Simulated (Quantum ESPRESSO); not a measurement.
# TiSe (Pm-3m) in Quantum ESPRESSO: notebook, part 2 of 4

Quantum ESPRESSO 7.5.

**3. Phonons, LDA, target pressure 10 GPa, at which the enthalpy is minimised**

File pw.in:

```
&CONTROL
  calculation = 'scf'
  prefix = 'pwscf'
  outdir = './tmp'
  pseudo_dir = './pseudo'
  tprnfor = .true.
  tstress = .true.
  disk_io = 'low'
/
&SYSTEM
  ibrav = 0
  nat = 2
  ntyp = 2
  ecutwfc = 45
  ecutrho = 360
  nbnd = 15
  occupations = 'smearing'
  smearing = 'mv'
  degauss = 0.01469973
/
&ELECTRONS
  conv_thr = 4d-10
  electron_maxstep = 120
  mixing_beta = 0.5
/
ATOMIC_SPECIES
Ti    47.8670 ti_lda_v1.4.uspp.F.UPF
Se    78.9710 se_lda_v1.uspp.F.UPF
CELL_PARAMETERS angstrom
   3.4034008100    0.0000000000    0.0000000000
   0.0000000000    3.4034008100    0.0000000000
   0.0000000000    0.0000000000    3.4034008100
ATOMIC_POSITIONS crystal
Ti     0.0000000000    0.0000000000    0.0000000000
Se     0.5000000000    0.5000000000    0.5000000000
K_POINTS automatic
8 8 8 0 0 0
```

File relax.in:

```
&CONTROL
  calculation = 'vc-relax'
  prefix = 'pwscf'
  outdir = './tmp'
  pseudo_dir = './pseudo'
  tprnfor = .true.
  tstress = .true.
  disk_io = 'low'
  nstep = 40
  forc_conv_thr = 0.0001
  etot_conv_thr = 1d-06
/
&SYSTEM
  ibrav = 0
  nat = 2
  ntyp = 2
  ecutwfc = 45
  ecutrho = 360
  nbnd = 15
  occupations = 'smearing'
  smearing = 'mv'
  degauss = 0.01469973
/
&ELECTRONS
  conv_thr = 4d-10
  electron_maxstep = 120
  mixing_beta = 0.5
/
&IONS
  ion_dynamics = 'bfgs'
/
&CELL
  cell_dynamics = 'bfgs'
  press = 100
  press_conv_thr = 0.2
/
ATOMIC_SPECIES
Ti    47.8670 ti_lda_v1.4.uspp.F.UPF
Se    78.9710 se_lda_v1.uspp.F.UPF
CELL_PARAMETERS angstrom
   3.4034008100    0.0000000000    0.0000000000
   0.0000000000    3.4034008100    0.0000000000
   0.0000000000    0.0000000000    3.4034008100
ATOMIC_POSITIONS crystal
Ti     0.0000000000    0.0000000000    0.0000000000
Se     0.5000000000    0.5000000000    0.5000000000
K_POINTS automatic
8 8 8 0 0 0
```

File scf2.in:

```
&CONTROL
  calculation = 'scf'
  prefix = 'pwscf'
  outdir = './tmp'
  pseudo_dir = './pseudo'
  tprnfor = .true.
  tstress = .true.
  disk_io = 'low'
/
&SYSTEM
  ibrav = 0
  nat = 2
  ntyp = 2
  ecutwfc = 45
  ecutrho = 360
  nbnd = 15
  occupations = 'smearing'
  smearing = 'mv'
  degauss = 0.01469973
/
&ELECTRONS
  conv_thr = 1d-13
  electron_maxstep = 120
  mixing_beta = 0.5
  startingpot = 'file'
  startingwfc = 'file'
/
ATOMIC_SPECIES
Ti    47.8670 ti_lda_v1.4.uspp.F.UPF
Se    78.9710 se_lda_v1.uspp.F.UPF
CELL_PARAMETERS angstrom
   3.0627634450    0.0000000000    0.0000000000
   0.0000000000    3.0627634450    0.0000000000
   0.0000000000    0.0000000000    3.0627634450
ATOMIC_POSITIONS crystal
Ti     0.0000000000    0.0000000000    0.0000000000
Se     0.5000000000    0.5000000000    0.5000000000
K_POINTS automatic
8 8 8 0 0 0
```

File ph.in:

```
phonons of TiSe
&INPUTPH
  prefix = 'pwscf'
  outdir = './tmp'
  tr2_ph = 1d-16
  fildyn = 'dyn'
  niter_ph = 60
  alpha_mix(1) = 0.4
/
0.0000000000 0.0000000000 0.0000000000
```

File dynmat.in:

```
&INPUT
  fildyn = 'dyn'
  asr = 'crystal'
  filout = 'dynmat.disp'
  fileig = 'dynmat.eig'
/
```

Potentials or basis: GBRV 1.5 LDA.

The run is started by

```bash
$ OMP_NUM_THREADS=1 pw.x -in pw.in > pw.out
$ OMP_NUM_THREADS=1 pw.x -in relax.in > relax.out
$ OMP_NUM_THREADS=1 pw.x -in scf2.in > scf2.out
$ OMP_NUM_THREADS=1 ph.x -in ph.in > ph.out
$ OMP_NUM_THREADS=1 dynmat.x -in dynmat.in > dynmat.out
```

pw.out:

```text
This program is part of the open-source Quantum ESPRESSO suite
     for quantum simulation of materials; please cite
[... 9 lines left out ...]
     --------------------
     sticks:   dense  smooth     PW     G-vecs:    dense   smooth      PW
     Sum        1201     593    185                30839    10827    1935

     Using Slab Decomposition

     bravais-lattice index     =            0
     lattice parameter (alat)  =       6.4315  a.u.
     unit-cell volume          =     266.0332 (a.u.)^3
     number of atoms/cell      =            2
     number of atomic types    =            2
     number of electrons       =        18.00
     number of Kohn-Sham states=           15
     kinetic-energy cutoff     =      45.0000  Ry
     charge density cutoff     =     360.0000  Ry
     scf convergence threshold =      4.0E-10
     mixing beta               =       0.5000
     number of iterations used =            8  plain     mixing
     Exchange-correlation= SLA  PZ   NOGX NOGC
                           (   1   1   0   0   0   0   0)

     celldm(1)=   6.431495  celldm(2)=   0.000000  celldm(3)=   0.000000
     celldm(4)=   0.000000  celldm(5)=   0.000000  celldm(6)=   0.000000

     crystal axes: (cart. coord. in units of alat)
               a(1) = (   1.000000   0.000000   0.000000 )
               a(2) = (   0.000000   1.000000   0.000000 )
               a(3) = (   0.000000   0.000000   1.000000 )

     reciprocal axes: (cart. coord. in units 2 pi/alat)
               b(1) = (  1.000000  0.000000  0.000000 )
               b(2) = (  0.000000  1.000000  0.000000 )
               b(3) = (  0.000000  0.000000  1.000000 )

     PseudoPot. # 1 for Ti read from file:
     ti_lda_v1.4.uspp.F.UPF
     Pseudo is Ultrasoft + core correction, Zval = 12.0
     Generated by new atomic code, or converted to UPF format
     Using radial grid of  851 points,  6 beta functions with:
                l(1) =   0
                l(2) =   0
                l(3) =   1
                l(4) =   1
                l(5) =   2
                l(6) =   2
     Q(r) pseudized with  6 coefficients,  rinner =    1.000   1.000   1.000
                                                       1.000   1.000

     PseudoPot. # 2 for Se read from file:
     se_lda_v1.uspp.F.UPF
     Pseudo is Ultrasoft + core correction, Zval =  6.0
     Generated by new atomic code, or converted to UPF format
     Using radial grid of  877 points,  6 beta functions with:
                l(1) =   0
                l(2) =   0
                l(3) =   1
                l(4) =   1
                l(5) =   2
                l(6) =   2
     Q(r) pseudized with  8 coefficients,  rinner =    1.300   1.300   1.300
                                                       1.300   1.300

     atomic species   valence    mass     pseudopotential
     Ti               12.00    47.86700     Ti( 1.00)
     Se                6.00    78.97100     Se( 1.00)

     48 Sym. Ops., with inversion, found

   Cartesian axes

     site n.     atom                  positions (alat units)
         1        Ti     tau(   1) = (   0.0000000   0.0000000   0.0000000  )
         2        Se     tau(   2) = (   0.5000000   0.5000000   0.5000000  )

     number of k points=    35  Marzari-Vanderbilt smearing, width (Ry)=  0.0147
                       cart. coord. in units 2pi/alat
        k(    1) = (   0.0000000   0.0000000   0.0000000), wk =   0.0039062
        k(    2) = (   0.0000000   0.0000000   0.1250000), wk =   0.0234375
        k(    3) = (   0.0000000   0.0000000   0.2500000), wk =   0.0234375
        k(    4) = (   0.0000000   0.0000000   0.3750000), wk =   0.0234375
        k(    5) = (   0.0000000   0.0000000  -0.5000000), wk =   0.0117188
        k(    6) = (   0.0000000   0.1250000   0.1250000), wk =   0.0468750
[... 27 lines left out ...]
        k(   34) = (   0.3750000  -0.5000000  -0.5000000), wk =   0.0234375
        k(   35) = (  -0.5000000  -0.5000000  -0.5000000), wk =   0.0039062

     Dense  grid:    30839 G-vectors     FFT dimensions: (  40,  40,  40)

     Smooth grid:    10827 G-vectors     FFT dimensions: (  27,  27,  27)

     Check: negative core charge=   -0.000007

     Initial potential from superposition of free atoms

     starting charge      16.9999, renormalised to      18.0000

     negative rho (up, down):  7.935E-04 0.000E+00
     Starting wfcs are   14 randomized atomic wfcs +    1 random wfcs

     Self-consistent Calculation

     iteration #  1     ecut=    45.00 Ry     beta= 0.50
     Davidson diagonalization with overlap
     ethr =  1.00E-02,  avg # of iterations =  4.2

     negative rho (up, down):  7.399E-04 0.000E+00
[... 85 lines left out ...]
     iteration # 11     ecut=    45.00 Ry     beta= 0.50
     Davidson diagonalization with overlap
     ethr =  4.15E-12,  avg # of iterations =  1.0

     negative rho (up, down):  4.880E-04 0.000E+00

     End of self-consistent calculation

          k = 0.0000 0.0000 0.0000 (  1357 PWs)   bands (ev):

   -46.6390 -23.1442 -23.1442 -23.1442  -4.3370   8.8135   8.8135   8.8135
     9.1568   9.1568  11.4163  11.4163  11.4163  11.7236  18.0682
[... 163 lines left out ...]
   -46.6224 -23.2054 -23.2054 -23.1931  -2.0466   5.2587   5.2587   5.7196
    11.2021  11.9081  11.9081  12.1703  13.0889  13.3300  14.3977

          k =-0.5000-0.5000-0.5000 (  1376 PWs)   bands (ev):

   -46.6216 -23.2039 -23.2039 -23.2039  -1.8957   5.2472   5.2472   5.2472
    12.1767  12.1767  12.7824  12.7824  13.1866  13.1866  13.1866

     the Fermi energy is    10.4728 ev

!    total energy              =    -162.52230372 Ry
     estimated scf accuracy    <          1.0E-10 Ry
     smearing contrib. (-TS)   =       0.00035474 Ry
     internal energy E=F+TS    =    -162.52265846 Ry

     The total energy is F=E-TS. E is the sum of the following terms:
     one-electron contribution =     -48.75411089 Ry
     hartree contribution      =      30.67095034 Ry
     xc contribution           =     -47.07608788 Ry
     ewald contribution        =     -97.36341003 Ry

     convergence has been achieved in  11 iterations

     negative rho (up, down):  4.880E-04 0.000E+00

     Forces acting on atoms (cartesian axes, Ry/au):

     atom    1 type  1   force =     0.00000000    0.00000000    0.00000000
     atom    2 type  2   force =     0.00000000    0.00000000    0.00000000

     Total force =     0.000000     Total SCF correction =     0.000000

     Computing stress (Cartesian axis) and pressure

     negative rho (up, down):  4.880E-04 0.000E+00
          total   stress  (Ry/bohr**3)                   (kbar)     P=     -206.11
  -0.00140108   0.00000000   0.00000000         -206.11        0.00        0.00
   0.00000000  -0.00140108   0.00000000            0.00     -206.11        0.00
   0.00000000   0.00000000  -0.00140108            0.00        0.00     -206.11

=------------------------------------------------------------------------------=
   JOB DONE.
=------------------------------------------------------------------------------=
```

relax.out:

```text
This program is part of the open-source Quantum ESPRESSO suite
     for quantum simulation of materials; please cite
[... 9 lines left out ...]
     --------------------
     sticks:   dense  smooth     PW     G-vecs:    dense   smooth      PW
     Sum        1201     593    185                30839    10827    1935
[... 516 lines left out ...]
   0.00067946   0.00000000   0.00000000           99.95        0.00        0.00
   0.00000000   0.00067946   0.00000000            0.00       99.95        0.00
   0.00000000   0.00000000   0.00067946            0.00        0.00       99.95

=------------------------------------------------------------------------------=
   JOB DONE.
=------------------------------------------------------------------------------=
```

Run time: 3 min. Hardware: 1 thread of Arm Neoverse V2, shared host; peak memory 0.15 GiB.

Results:

| Quantity | Value |
| --- | --- |
| Free energy | -2211.8906 eV |
| Relaxed volume | 14.37 Å³/atom |
| Relaxed cell | a = 3.063 Å, b = 3.063 Å, c = 3.063 Å, α = 90.00°, β = 90.00°, γ = 90.00° |
| Space group after relaxing (to 0.05 Å) | Pm-3m (No. 221) |
| Pressure after relaxing | 10.0 GPa |
| Band gap on the k mesh | none (metal or under the smearing width) |
| Highest phonon frequency at Γ | 201 cm⁻¹ |

Step by step:
```csv
step,energy change (eV),largest force (eV/Å),pressure (GPa),volume (Å³)
1,0.0000,0.0000,-20.61,39.42
2,-0.6049,0.0000,-10.88,33.58
3,-0.3056,0.0000,33.09,25.95
4,-0.6985,0.0000,5.54,29.47
5,-0.6692,0.0000,9.31,28.84
6,-0.6624,0.0000,10.03,28.73
7,-0.6627,0.0000,10.00,28.73
```

Final structure:
```
CELL_PARAMETERS angstrom
3.06276 0.00000 0.00000
0.00000 3.06276 0.00000
0.00000 0.00000 3.06276
ATOMIC_POSITIONS crystal
Ti 0.00000 0.00000 0.00000
Se 0.50000 0.50000 0.50000
```

Levels at points of the mesh, in eV from the Fermi level:
| k point | band 6 | band 7 | band 8 | band 9 | band 10 | band 11 | band 12 | band 13 |
| --- | --- | --- | --- | --- | --- | --- | --- | --- |
| (0.00, 0.00, 0.00) | -2.22 | -2.22 | -1.57 | -1.57 | -1.57 | 1.54 | 1.54 | 1.54 |
| (0.00, 0.00, -0.50) | -8.75 | -2.77 | -2.77 | -1.17 | 1.78 | 2.56 | 4.45 | 4.45 |
| (0.00, -0.50, -0.50) | -6.48 | -6.48 | -2.12 | 0.21 | 0.21 | 0.29 | 1.36 | 2.75 |
| (-0.50, -0.50, -0.50) | -7.06 | -7.06 | -7.06 | 2.69 | 2.69 | 2.83 | 2.83 | 4.52 |

Phonon frequencies in cm⁻¹ (negative: imaginary):
| q point | frequencies |
| --- | --- |
| (0.000, 0.000, 0.000) | -10 -10 -10 201 201 201 |

Optical modes at Γ, degenerate ones joined:
| cm⁻¹ | components | symmetry | active in |
| --- | --- | --- | --- |
| 201 | 3 | T1u | IR |

Caveat: the mesh is thin for the phonons of a metal; the volume moved by over 15 % at a fixed basis, so the end points are rough; the cell is more than 3 GPa from zero pressure, which shifts response properties.

**4. Phonons, LDA, target pressure 25 GPa, at which the enthalpy is minimised**

pw.in is that of step 3.

relax.in: that of step 3 with these lines changed.

```diff
@@ -33,3 +33,3 @@
   cell_dynamics = 'bfgs'
-  press = 100
+  press = 250
   press_conv_thr = 0.2
```

scf2.in: that of step 3 with these lines changed.

```diff
@@ -31,5 +31,5 @@
 CELL_PARAMETERS angstrom
-   3.0627634450    0.0000000000    0.0000000000
-   0.0000000000    3.0627634450    0.0000000000
-   0.0000000000    0.0000000000    3.0627634450
+   2.9917737979    0.0000000000    0.0000000000
+   0.0000000000    2.9917737979    0.0000000000
+   0.0000000000    0.0000000000    2.9917737979
 ATOMIC_POSITIONS crystal
```

ph.in is that of step 3.

dynmat.in is that of step 3.

Potentials or basis: GBRV 1.5 LDA.

The run is started by

```bash
$ OMP_NUM_THREADS=1 pw.x -in pw.in > pw.out
$ OMP_NUM_THREADS=1 pw.x -in relax.in > relax.out
$ OMP_NUM_THREADS=1 pw.x -in scf2.in > scf2.out
$ OMP_NUM_THREADS=1 ph.x -in ph.in > ph.out
$ OMP_NUM_THREADS=1 dynmat.x -in dynmat.in > dynmat.out
```

pw.out:

```text
This program is part of the open-source Quantum ESPRESSO suite
     for quantum simulation of materials; please cite
[... 9 lines left out ...]
     --------------------
     sticks:   dense  smooth     PW     G-vecs:    dense   smooth      PW
     Sum        1201     593    185                30839    10827    1935

     Using Slab Decomposition

     bravais-lattice index     =            0
     lattice parameter (alat)  =       6.4315  a.u.
     unit-cell volume          =     266.0332 (a.u.)^3
     number of atoms/cell      =            2
     number of atomic types    =            2
     number of electrons       =        18.00
     number of Kohn-Sham states=           15
     kinetic-energy cutoff     =      45.0000  Ry
     charge density cutoff     =     360.0000  Ry
     scf convergence threshold =      4.0E-10
     mixing beta               =       0.5000
     number of iterations used =            8  plain     mixing
     Exchange-correlation= SLA  PZ   NOGX NOGC
[... 374 lines left out ...]
    11.2021  11.9081  11.9081  12.1703  13.0889  13.3300  14.3977

          k =-0.5000-0.5000-0.5000 (  1376 PWs)   bands (ev):

   -46.6216 -23.2039 -23.2039 -23.2039  -1.8957   5.2472   5.2472   5.2472
    12.1767  12.1767  12.7824  12.7824  13.1866  13.1866  13.1866

     the Fermi energy is    10.4728 ev

!    total energy              =    -162.52230372 Ry
     estimated scf accuracy    <          1.0E-10 Ry
     smearing contrib. (-TS)   =       0.00035474 Ry
     internal energy E=F+TS    =    -162.52265846 Ry

     The total energy is F=E-TS. E is the sum of the following terms:
     one-electron contribution =     -48.75411089 Ry
     hartree contribution      =      30.67095034 Ry
     xc contribution           =     -47.07608788 Ry
     ewald contribution        =     -97.36341003 Ry

     convergence has been achieved in  11 iterations

     negative rho (up, down):  4.880E-04 0.000E+00

     Forces acting on atoms (cartesian axes, Ry/au):

     atom    1 type  1   force =     0.00000000    0.00000000    0.00000000
     atom    2 type  2   force =     0.00000000    0.00000000    0.00000000

     Total force =     0.000000     Total SCF correction =     0.000000

     Computing stress (Cartesian axis) and pressure

     negative rho (up, down):  4.880E-04 0.000E+00
          total   stress  (Ry/bohr**3)                   (kbar)     P=     -206.11
  -0.00140108   0.00000000   0.00000000         -206.11        0.00        0.00
   0.00000000  -0.00140108   0.00000000            0.00     -206.11        0.00
   0.00000000   0.00000000  -0.00140108            0.00        0.00     -206.11

=------------------------------------------------------------------------------=
   JOB DONE.
=------------------------------------------------------------------------------=
```

scf2.out:

```text
This program is part of the open-source Quantum ESPRESSO suite
     for quantum simulation of materials; please cite
[... 9 lines left out ...]
     --------------------
     sticks:   dense  smooth     PW     G-vecs:    dense   smooth      PW
     Sum         917     457    145                20815     7249    1357
[... 357 lines left out ...]
   0.00169977   0.00000000   0.00000000          250.04        0.00        0.00
   0.00000000   0.00169977   0.00000000            0.00      250.04        0.00
   0.00000000   0.00000000   0.00169977            0.00        0.00      250.04

=------------------------------------------------------------------------------=
   JOB DONE.
=------------------------------------------------------------------------------=
```

It took 2.8 min on 1 thread of Arm Neoverse V2, shared host; peak memory 0.15 GiB.

What came out:

```yaml
Free_energy: -2211.6823 eV
Relaxed_volume: 13.39 Å³/atom
Relaxed_cell: a = 2.992 Å, b = 2.992 Å, c = 2.992 Å, α = 90.00°, β = 90.00°, γ = 90.00°
Space_group_after_relaxing_to_0.05_Å: Pm-3m (No. 221)
Pressure_after_relaxing: 25.0 GPa
Band_gap_on_the_k_mesh: none (metal or under the smearing width)
Highest_phonon_frequency_at_Γ: 242 cm⁻¹
```

The path:
| step | energy change (eV) | largest force (eV/Å) | pressure (GPa) | volume (Å³) |
| --- | --- | --- | --- | --- |
| 1 | 0.0000 | 0.0000 | -20.61 | 39.42 |
| 2 | -0.7146 | 0.0000 | -1.76 | 30.95 |
| 3 | 0.3156 | 0.0000 | 61.09 | 23.80 |
| 4 | -0.5457 | 0.0000 | 19.33 | 27.44 |
| 5 | -0.4703 | 0.0000 | 24.07 | 26.88 |
| 6 | -0.4540 | 0.0000 | 25.03 | 26.77 |
| 7 | -0.4546 | 0.0000 | 25.00 | 26.78 |

Final structure:
```
CELL_PARAMETERS angstrom
2.99177 0.00000 0.00000
0.00000 2.99177 0.00000
0.00000 0.00000 2.99177
ATOMIC_POSITIONS crystal
Ti 0.00000 0.00000 0.00000
Se 0.50000 0.50000 0.50000
```

Levels at points of the mesh, in eV from the Fermi level:
```tsv
k point	band 7	band 8	band 9	band 10	band 11	band 12
(0.00, 0.00, 0.00)	-2.48	-1.49	-1.49	-1.49	1.70	1.70
(0.00, 0.00, -0.50)	-2.90	-2.90	-1.31	1.97	2.86	4.99
(0.00, -0.50, -0.50)	-6.75	-2.28	0.21	0.21	0.52	1.68
(-0.50, -0.50, -0.50)	-7.52	-7.52	2.86	2.86	3.14	3.14
```

Phonon frequencies in cm⁻¹ (negative: imaginary):
```csv
q point,frequencies
"(0.000, 0.000, 0.000)",-7 -7 -7 242 242 242
```

Optical modes at Γ, degenerate ones joined:
```
cm⁻¹  components  symmetry  active in
 242           3       T1u         IR
```

Caveat: the mesh is thin for the phonons of a metal; the volume moved by over 15 % at a fixed basis, so the end points are rough; the cell is more than 3 GPa from zero pressure, which shifts response properties.

[end of part 2 of 4]
